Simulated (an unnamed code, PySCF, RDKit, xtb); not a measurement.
# C2H7MgN: which of the isomers drawn lies lowest?, part 4 of 4

Which of a sample of isomers of C2H7MgN is the most stable in the gas at 298.15 K, and what are its properties? The sample is small against all isomers, and the most stable one of this formula need not be in it. One structure proposed beforehand is put among the starts (marked given), to see whether the search confirms or beats it.

xtb, the unnamed code and PySCF; isolated molecules. The steps go on from the part before.

**14. Frequencies after a tight-binding relaxation (GFN2-xTB)**

Contents of start.xyz:

```xyz
11
c278
C     -1.361099     0.962147     0.762150
C     -0.129992     0.124181     1.115397
Mg     1.016350    -0.602295    -0.498125
N      2.053800    -1.260555    -1.944204
H     -2.083465     0.402876     0.143701
H     -1.915516     1.306638     1.654417
H     -1.099249     1.868514     0.190186
H     -0.435351    -0.744039     1.729859
H      0.541134     0.706475     1.774671
H      2.634422    -0.714460    -2.574956
H      2.138976    -2.229198    -2.240367
```

Launch:

```console
xtb start.xyz --gfn 2 --ohess tight
```

What it wrote (excerpt; [...] marks lines left out):

```text
[...]
         ::                     SUMMARY                     ::
         :::::::::::::::::::::::::::::::::::::::::::::::::::::
         :: total energy             -11.246666478004 Eh    ::
         :: gradient norm              0.000252101726 Eh/a0 ::
         :: HOMO-LUMO gap              2.000575240683 eV    ::
         ::.................................................::
         :: SCC energy               -11.388640890558 Eh    ::
         :: -> isotropic ES            0.064739718760 Eh    ::
         :: -> anisotropic ES          0.006325053682 Eh    ::
         :: -> anisotropic XC          0.005960062908 Eh    ::
         :: -> dispersion             -0.004350418374 Eh    ::
         :: repulsion energy           0.141974412554 Eh    ::
         :: add. restraining           0.000000000000 Eh    ::
         :: total charge               0.000000000000 e     ::
         :::::::::::::::::::::::::::::::::::::::::::::::::::::
[...]
          | TOTAL ENERGY              -11.246666477991 Eh   |
          | TOTAL ENTHALPY            -11.153363085628 Eh   |
          | TOTAL FREE ENERGY         -11.193928908495 Eh   |
          | GRADIENT NORM               0.000252023450 Eh/α |
[...]
```

**15. Electronic excitations (TD-CAM-B3LYP/def2-SVPD)**

An in-house driver calls PySCF's response routines at TD-CAM-B3LYP/def2-SVPD; it has no typed input.

What it wrote:

```text
coarse grid: 9200 points
cycle   1  E = -334.9032246187  dE =  2.535e-02  |g| = 5.681e-01  |ddm| = 4.281e+00
cycle   2  E = -334.8587267077  dE =  4.450e-02  |g| = 7.379e-01  |ddm| = 1.344e+00
cycle   3  E = -334.9865409519  dE = -1.278e-01  |g| = 4.937e-02  |ddm| = 6.663e-01
cycle   4  E = -334.9870984498  dE = -5.575e-04  |g| = 3.290e-02  |ddm| = 1.326e-01
cycle   5  E = -334.9873976313  dE = -2.992e-04  |g| = 3.313e-03  |ddm| = 5.164e-02
cycle   6  E = -334.9874041891  dE = -6.558e-06  |g| = 1.388e-03  |ddm| = 1.148e-02
final grid: 82544 points
cycle   7  E = -335.0259547800  dE = -1.780e-05  |g| = 3.203e-03  |ddm| = 3.676e-02
cycle   8  E = -335.0259540490  dE =  7.310e-07  |g| = 3.847e-03  |ddm| = 7.849e-03
cycle   9  E = -335.0259575022  dE = -3.453e-06  |g| = 2.387e-04  |ddm| = 3.533e-03
cycle  10  E = -335.0259575134  dE = -1.120e-08  |g| = 1.966e-04  |ddm| = 5.036e-04
cycle  11  E = -335.0259575243  dE = -1.085e-08  |g| = 1.923e-05  |ddm| = 2.745e-04
cycle  12  E = -335.0259575245  dE = -2.846e-10  |g| = 6.889e-06  |ddm| = 6.975e-05
converged SCF energy = -335.0259575245

Static polarisability (au): isotropic 61.540, principal 51.524 57.590 75.505

Singlet excitations
state   eV       nm        f      main configurations
  1   4.4976    275.7   0.06254   H->L 0.94
  2   5.1551    240.5   0.00021   H->L+1 0.87, H->L+4 0.11
  3   5.2130    237.8   0.14937   H-1->L 0.87
  4   5.5404    223.8   0.04109   H-1->L+1 0.89, H-1->L+4 0.09
  5   5.8134    213.3   0.04846   H-1->L+2 0.87, H-1->L+5 0.09
  6   5.9341    208.9   0.07826   H->L+2 0.88
  7   6.0508    204.9   0.00613   H->L+3 0.81
  8   6.5562    189.1   0.06046   H-1->L+3 0.81

Triplet excitations (Tamm-Dancoff, eV): 4.1436 4.3458 5.1256
```

The roots found:

| excited state | energy (eV) | strength |
| --- | --- | --- |
| 1 | 4.498 | 0.0625 |
| 2 | 5.155 | 0.0002 |
| 3 | 5.213 | 0.1494 |
| 4 | 5.540 | 0.0411 |
| 5 | 5.813 | 0.0485 |
| 6 | 5.934 | 0.0783 |
| 7 | 6.051 | 0.0061 |
| 8 | 6.556 | 0.0605 |

**16. NMR shieldings (GIAO PBE0/pcSseg-1)**

An in-house driver calls PySCF's response routines at GIAO PBE0/pcSseg-1; it has no typed input.

What it wrote:

```text
coarse grid: 9200 points
cycle   1  E = -334.8167407520  dE =  3.208e-02  |g| = 6.772e-01  |ddm| = 2.895e+00
cycle   2  E = -334.6896550465  dE =  1.271e-01  |g| = 9.901e-01  |ddm| = 1.234e+00
cycle   3  E = -334.9288711803  dE = -2.392e-01  |g| = 5.737e-02  |ddm| = 7.548e-01
cycle   4  E = -334.9293645966  dE = -4.934e-04  |g| = 3.806e-02  |ddm| = 7.623e-02
cycle   5  E = -334.9297289776  dE = -3.644e-04  |g| = 4.254e-03  |ddm| = 3.142e-02
cycle   6  E = -334.9297328721  dE = -3.895e-06  |g| = 1.508e-03  |ddm| = 4.542e-03
final grid: 82544 points
cycle   7  E = -334.9519467894  dE = -1.408e-05  |g| = 7.942e-03  |ddm| = 1.377e-02
cycle   8  E = -334.9519330804  dE =  1.371e-05  |g| = 1.100e-02  |ddm| = 1.338e-02
cycle   9  E = -334.9519615146  dE = -2.843e-05  |g| = 3.994e-04  |ddm| = 7.833e-03
cycle  10  E = -334.9519615366  dE = -2.194e-08  |g| = 1.860e-04  |ddm| = 3.575e-04
cycle  11  E = -334.9519615442  dE = -7.611e-09  |g| = 5.079e-05  |ddm| = 1.682e-04
cycle  12  E = -334.9519615448  dE = -6.039e-10  |g| = 1.390e-05  |ddm| = 4.500e-05
converged SCF energy = -334.9519615448

GIAO shielding tensors (ppm)
atom      isotropic    diamagn.    paramagn.     s11        s22        s33       span
  0 C      169.348     242.536     -73.187    159.723    162.920    185.402     25.679
  1 C      190.640     249.051     -58.411    176.249    189.194    206.476     30.227
  2 Mg     452.967     712.240    -259.273    330.651    345.909    682.340    351.688
  3 N      292.568     319.593     -27.025    254.029    306.940    316.735     62.706
  4 H       30.048      28.832       1.215     25.502     28.563     36.078     10.576
  5 H       29.570      27.341       2.228     24.259     27.249     37.201     12.942
  6 H       30.079      28.830       1.250     25.665     28.591     35.982     10.317
  7 H       31.284      30.362       0.922     26.738     29.641     37.475     10.737
  8 H       31.219      30.293       0.926     26.553     29.541     37.563     11.011
  9 H       32.858      31.454       1.404     25.610     27.767     45.197     19.587
 10 H       32.868      31.378       1.490     25.600     27.731     45.274     19.674
```

Isotropic shieldings (absolute, not shifts):

| atoms | shielding (ppm) |
| --- | --- |
| C1 | 169.3 |
| C2 | 190.6 |
| Mg3 | 453.0 |
| N4 | 292.6 |
| H5 | 30.05 |
| H6 | 29.57 |
| H7 | 30.08 |
| H8 | 31.28 |
| H9 | 31.22 |
| H10 | 32.86 |
| H11 | 32.87 |

**17. The cation at the same geometry (PBE0/def2-TZVPD)**

Contents of input.yaml:

```yaml
crystal:
  periodic: [false, false, false]
  atoms:
    - {symbol: C, position_ang: [-1.361099, 0.962147, 0.762150]}
    - {symbol: C, position_ang: [-0.129992, 0.124181, 1.115397]}
    - {symbol: Mg, position_ang: [1.016350, -0.602295, -0.498125]}
    - {symbol: N, position_ang: [2.053800, -1.260555, -1.944204]}
    - {symbol: H, position_ang: [-2.083465, 0.402876, 0.143701]}
    - {symbol: H, position_ang: [-1.915516, 1.306638, 1.654417]}
    - {symbol: H, position_ang: [-1.099249, 1.868514, 0.190186]}
    - {symbol: H, position_ang: [-0.435351, -0.744039, 1.729859]}
    - {symbol: H, position_ang: [0.541134, 0.706475, 1.774671]}
    - {symbol: H, position_ang: [2.634422, -0.714460, -2.574956]}
    - {symbol: H, position_ang: [2.138976, -2.229198, -2.240367]}
basis:
  gaussian: {orbitals: def2-TZVPD}
magnetization: {spin_polarized: true, initial_magnetization: 1}
total_charge: 1
hamiltonian: {xc: {name: PBE0}}
```

Launch:

```console
dft run input.yaml --threads 2 --pin off --max-ram 5220MiB --events-out events.jsonl --progress --plain --runs-dir runs
```

What it wrote (excerpt; [...] marks lines left out):

```text
Warning: RAYON_NUM_THREADS=2 ignored (pool sized by the plan → 2); use --threads N
Functional definition: PBE0
  name "PBE0"
[...]
1192 factors; their error is unknown
[...]
mean field -9108.68046775 eV, -334.7378331046 hartree, gradient 1.2e-5 eV, S^2 0.769157; 2 other end points of the search recorded, 0 dependent functions left out
reference -9108.68052013 eV, -334.7378350293 hartree; 19, 18 occupied and 190, 191 virtual orbitals, 1192 factors
Total energy: -9108.68052013 eV, -334.7378350293 hartree
```

Wall time 8.4 s (2 threads of Arm Neoverse V2, shared host); peak memory 0.55 GiB.

Difference from the parent: 8.21 eV.

**18. The anion at the same geometry (PBE0/def2-TZVPD)**

Edit input.yaml of step 17 so:

```diff
@@ -6,3 +6,3 @@
     - {symbol: Mg, position_ang: [1.016350, -0.602295, -0.498125]}
-    - {symbol: N, position_ang: [2.053800, -1.260555, -1.944204]}
+    - {symbol: "N", position_ang: [2.053800, -1.260555, -1.944204]}
     - {symbol: H, position_ang: [-2.083465, 0.402876, 0.143701]}
@@ -15,5 +15,11 @@
 basis:
-  gaussian: {orbitals: def2-TZVPD}
-magnetization: {spin_polarized: true, initial_magnetization: 1}
-total_charge: 1
-hamiltonian: {xc: {name: PBE0}}
+  gaussian:
+    orbitals: def2-TZVPD
+magnetization:
+  spin_polarized: true
+  initial_magnetization: 1
+total_charge: -1
+scf:
+  lower_state_search: "off"
+hamiltonian:
+  xc: pbe0
```

Launch:

```console
dft run input.yaml --threads 2 --pin off --max-ram 5220MiB --events-out events.jsonl --progress --plain --runs-dir runs
```

What it wrote (excerpt; [...] marks lines left out):

```text
Warning: RAYON_NUM_THREADS=2 ignored (pool sized by the plan → 2); use --threads N
Functional definition: PBE0
  name "PBE0"
[...]
1192 factors; their error is unknown
[...]
mean field -9116.52394244 eV, -335.0260754828 hartree, gradient 3.3e-6 eV, S^2 0.751584; 0 other end points of the search recorded, 0 dependent functions left out
reference -9116.52398818 eV, -335.0260771639 hartree; 20, 19 occupied and 189, 190 virtual orbitals, 1192 factors
Total energy: -9116.52398818 eV, -335.0260771639 hartree
Checks for a lower state left out: stability, starts, cluster_reference, orbital_swaps, neighbouring_geometries, increment
```

Wall time 5.4 s (2 threads of Arm Neoverse V2, shared host).

Parent less the species with the added electron: -0.37 eV. The extra electron isn't bound at this geometry, so the number measures the basis, not the molecule.

**19. The triplet at the same geometry (PBE0/def2-TZVPD)**

Contents of input.yaml:

```yaml
crystal:
  periodic: [false, false, false]
  atoms:
    - symbol: C
      position_ang: [-1.361099, 0.962147, 0.762150]
    - symbol: C
      position_ang: [-0.129992, 0.124181, 1.115397]
    - symbol: Mg
      position_ang: [1.016350, -0.602295, -0.498125]
    - symbol: "N"
      position_ang: [2.053800, -1.260555, -1.944204]
    - symbol: H
      position_ang: [-2.083465, 0.402876, 0.143701]
    - symbol: H
      position_ang: [-1.915516, 1.306638, 1.654417]
    - symbol: H
      position_ang: [-1.099249, 1.868514, 0.190186]
    - symbol: H
      position_ang: [-0.435351, -0.744039, 1.729859]
    - symbol: H
      position_ang: [0.541134, 0.706475, 1.774671]
    - symbol: H
      position_ang: [2.634422, -0.714460, -2.574956]
    - symbol: H
      position_ang: [2.138976, -2.229198, -2.240367]
basis:
  gaussian:
    orbitals: def2-TZVPD
total_charge: 0
magnetization:
  spin_polarized: true
  initial_magnetization: 2
hamiltonian:
  xc: pbe0
```

Launch:

```console
dft run input.yaml --threads 2 --pin off --max-ram 5220MiB --events-out events.jsonl --progress --plain --runs-dir runs
```

What it wrote (excerpt; [...] marks lines left out):

```text
Warning: RAYON_NUM_THREADS=2 ignored (pool sized by the plan → 2); use --threads N
Functional definition: PBE0
  name "PBE0"
[...]
1192 factors; their error is unknown
[...]
mean field -9113.01067975 eV, -334.8969654602 hartree, gradient 2.0e-5 eV, S^2 2.011656; 6 other end points of the search recorded, 0 dependent functions left out
reference -9113.01072847 eV, -334.8969672508 hartree; 20, 18 occupied and 189, 191 virtual orbitals, 1192 factors
Total energy: -9113.01072847 eV, -334.8969672508 hartree
```

It took 13 s on 2 threads of Arm Neoverse V2, shared host; peak memory 0.57 GiB.

It lies 3.88 eV above the singlet.

**20. Summary of results**

This closing draws on all 4 parts.

```
                                                   quantity                                                                  value
                                     lowest structure found                                           C[CH2][Mg][NH2], singlet, C1
                                              next finalist            [CH3][C]([NH2])[MgH2] ‡, singlet, 48.8 kcal/mol higher in G
                  share at equilibrium, among the finalists                                                                100.0 %
                                                     funnel  8 starts, 5 minima at GFN2-xTB, 5 screening runs, 3 relaxed, 2 ranked
harmonic wavenumbers, lowest and highest (PBE0-D4/def2-SVP)                                                       37 and 3667 cm⁻¹
                        rotational constants, same geometry                                           0.807, 0.07004, 0.06663 cm⁻¹
                            dipole moment (PBE0/def2-TZVPD)                                                                 0.20 D
                              HOMO energy (PBE0/def2-TZVPD)                                                               -6.17 eV
                              LUMO energy (PBE0/def2-TZVPD)                                                               -0.73 eV
                            HOMO–LUMO gap (PBE0/def2-TZVPD)                                                                5.44 eV
                 lowest excitation (TD-CAM-B3LYP/def2-SVPD)                                                    4.50 eV (f = 0.063)
               strongest of the states computed, same level                                                    5.21 eV (f = 0.149)
        lowest triplet excitation, same level, Tamm-Dancoff                                                                4.14 eV
                                 vertical ionisation energy                                                                8.21 eV
                                 vertical electron affinity                     -0.37 eV (unbound: the value depends on the basis)
                              vertical triplet less singlet                                                               +3.88 eV
```

In words: The lowest structure found is `C[CH2][Mg][NH2]`. The margin of 48.8 kcal/mol over the next finalist is beyond the usual error of the last level; it says nothing of structures that weren't ranked. HF/STO-3G, r2SCAN-D4/def2-SVP, PBE0-D4/def2-SVP, HF/def2-SVP and MP2/def2-SVP already put its bonding pattern lowest among the structures in one piece; GFN2-xTB favours the singlet [CH3][C]([NH2])[MgH2] ‡. The structure proposed beforehand is the winner. Lowest found is not proven lowest: the search is finite, and each finalist counts with one conformer. Only 1 drawn pattern was tried, so whole families of isomers are missing, and the result ranks this sample alone. Bonds to the alkali or alkaline-earth atom are largely ionic, and its place along soft bends is ill-defined.

‡ marks the bonded skeleton alone, with all bonds drawn single: no Lewis structure was assigned that passes a check against the bond lengths.
